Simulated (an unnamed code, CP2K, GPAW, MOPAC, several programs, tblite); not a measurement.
**Many methods on one cell: ZnSnP₂ (ordering on zincblende)**

An ordered 4-atom cell of ZnSnP₂ on the zincblende lattice (R3m), relaxed with r2SCAN in the unnamed code, was computed with several methods. The symmetry is R3m (No. 160, trigonal); conventional cell a = 4.002 Å, c = 19.589 Å, 22.64 Å³ an atom. Zn is surrounded by 4 P at 2.36–2.48 Å; Sn is surrounded by 4 P at 2.46–2.57 Å; P is surrounded by 3 Zn at 2.36 Å and 1 Sn at 2.46 Å; P is surrounded by 1 Zn at 2.48 Å and 3 Sn at 2.57 Å. No spin polarisation. The prototype was imposed, so other structures may be more stable.

```cif
data_structure
_symmetry_space_group_name_H-M 'R3m:H'
_symmetry_Int_Tables_number 160
_cell_length_a 4.0019
_cell_length_b 4.0019
_cell_length_c 19.5889
_cell_angle_alpha 90.000
_cell_angle_beta 90.000
_cell_angle_gamma 120.000
_cell_volume 271.69
loop_
_atom_site_label
_atom_site_type_symbol
_atom_site_symmetry_multiplicity
_atom_site_Wyckoff_symbol
_atom_site_fract_x
_atom_site_fract_y
_atom_site_fract_z
_atom_site_occupancy
Zn1 Zn 3 a 0.66667 0.33333 0.32449 1
Sn1 Sn 3 a 0.33333 0.66667 0.17452 1
P1 P 3 a 0.33333 0.66667 0.30001 1
P2 P 3 a 0.00000 0.00000 0.11765 1
```

Gaps and times are for a single point on this cell; volume and bulk modulus come from each method's own relaxation or energy curve at fixed shape, which is too stiff where a cell has free coordinates or axes. Times are rough, from shared hosts (Arm Neoverse V1), and each method has its own mesh and cell size. A double dagger marks a value from a curve with shape and coordinates held. A star marks a curve whose lowest point is an end point. PM6 (MOPAC), PM7 (MOPAC), GFN1-xTB (tblite), GFN2-xTB (tblite) treat a cluster of cells at its zone centre, which samples few k points: where these miss a band edge, the gap comes out too large for that reason alone. Gaps from k meshes are read at a limited set of points (mesh, symmetry points, PBE's band edges), so each method's own least gap may be somewhat smaller. xTB and the PM methods were fitted mostly to molecules, and can miss a solid's gap by electronvolts. Minimal bases can be far off for gaps. d marks a direct gap, i an indirect one (no mark: not told apart), a dash a value that wasn't computed or didn't pass its checks.

| method | kind | gap (eV) | own volume (Å³/atom) | bulk modulus (GPa) | atoms computed | processor time |
| --- | --- | --- | --- | --- | --- | --- |
| light PBE (260 eV and a coarse mesh) | light plane-wave | 0 | – | – | 4 | 3 s |
| GFN1-xTB (tblite) | tight binding | 0 | 24.01‡ | 62‡ | 108 | – |
| PM7 (MOPAC) | semi-empirical | 5.36 | – | – | 108 | – |
| PBE | semilocal | overlap 0.01 | 23.27 | 65‡ | 4 | 18 s |
| PBE/single zeta (GPAW) | small basis | overlap 0.01 | – | – | 4 | – |
| PM6 (MOPAC) | semi-empirical | 4.18 | – | – | 108 | – |
| PBE/SZV (CP2K) | small basis | overlap 0.01 | 24.73*‡ | 66*‡ | 4 | – |
| r2SCAN | semilocal | 0.11 d | 22.64 | 73‡ | 4 | 43 s |
| GFN2-xTB (tblite) | tight binding | 0 | – | – | 108 | – |
| PBE/DZVP (CP2K) | small basis | overlap 0.01 | 23.63‡ | 65‡ | 4 | – |


Volumes against r2SCAN's: PBE +2.8 %.

With PBE the bands overlap or touch, or nearly. Semilocal functionals can close a real gap, so this doesn't show a metal; small gaps of other methods may in turn close between the points read or with spin-orbit coupling, and the solid may be a semimetal.

No spin-orbit coupling is included; it can move band edges with weight on the heavy atoms by tenths of an eV.
